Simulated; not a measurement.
# PtSeS: the cost of one run

Computed with an electronic-structure code (DFT PBE, scalar-relativistic, plane waves, PAW, unless a step's input says otherwise).

### 1 The structure to begin with

Symmetry: P6/mmm, No. 191, hexagonal system. The conventional cell has a = 5.431 Å, b = 5.431 Å, c = 5.556 Å, α = 90.00°, β = 90.00°, γ = 120.00°. Pt (site symmetry 6/mmm) has 2 Pt at 2.78 Å and 6 Se at 3.14 Å as nearest neighbours. Pt (site symmetry 6/mmm) is surrounded by 2 Pt at 2.78 Å and 6 S at 3.14 Å. Se (site symmetry -6m2) is surrounded by 2 S at 2.78 Å and 3 Pt at 3.14 Å and 3 Se at 3.14 Å. S (site symmetry -6m2) is surrounded by 2 Se at 2.78 Å and 3 Pt at 3.14 Å and 3 S at 3.14 Å.

Coordinates:

```xyz
6
Lattice="5.4308 0.0000 0.0000 -2.7154 4.7032 0.0000 0.0000 0.0000 5.5565" Properties=species:S:1:pos:R:3 pbc="T T T"
Pt    0.0000    0.0000    0.0000
Pt    0.0000    0.0000    2.7782
Se    0.0000    3.1355    0.0000
Se    2.7154    1.5677    0.0000
S     0.0000    3.1355    2.7782
S     2.7154    1.5677    2.7782
```

A structure generator made this guess: random cell by space group and Wyckoff sites (P6/mmm, No. 191). Its size is a rough estimate.

### 2 The guess as it stands, on a coarse mesh

input.yaml reads:

```yaml
crystal:
  lattice:
    - [5.43083516, 0.0, 0.0]
    - [-2.71541758, 4.70324122, 0.0]
    - [0.0, 0.0, 5.55648197]
  atoms:
    - { symbol: Pt, position: [0.0, 0.0, 0.0] }
    - { symbol: Pt, position: [0.0, 0.0, 0.5] }
    - { symbol: Se, position: [0.33333333, 0.66666667, 0.0] }
    - { symbol: Se, position: [0.66666667, 0.33333333, 0.0] }
    - { symbol: S, position: [0.33333333, 0.66666667, 0.5] }
    - { symbol: S, position: [0.66666667, 0.33333333, 0.5] }
basis:
  ecutwfc: 420
kpoints:
  mp_grid: { grid: [6, 6, 4] }
hamiltonian:
  xc: pbe
scf:
  occupations: { method: gaussian, width: 0.1 }
  lower_state_search: "off"
output:
  forces: true
  stress: true
  eigenvalues: true
```

Command:

```console
dft run input.yaml --threads 1 --pin off --max-ram 2560MiB --backend cpu --events-out ev --progress --plain --runs-dir out
```

What time and memory should one allow on 1 thread of Intel Xeon 6975P-C (Granite Rapids), shared host?

About 3.8 s, with a peak of 0.49 GiB.
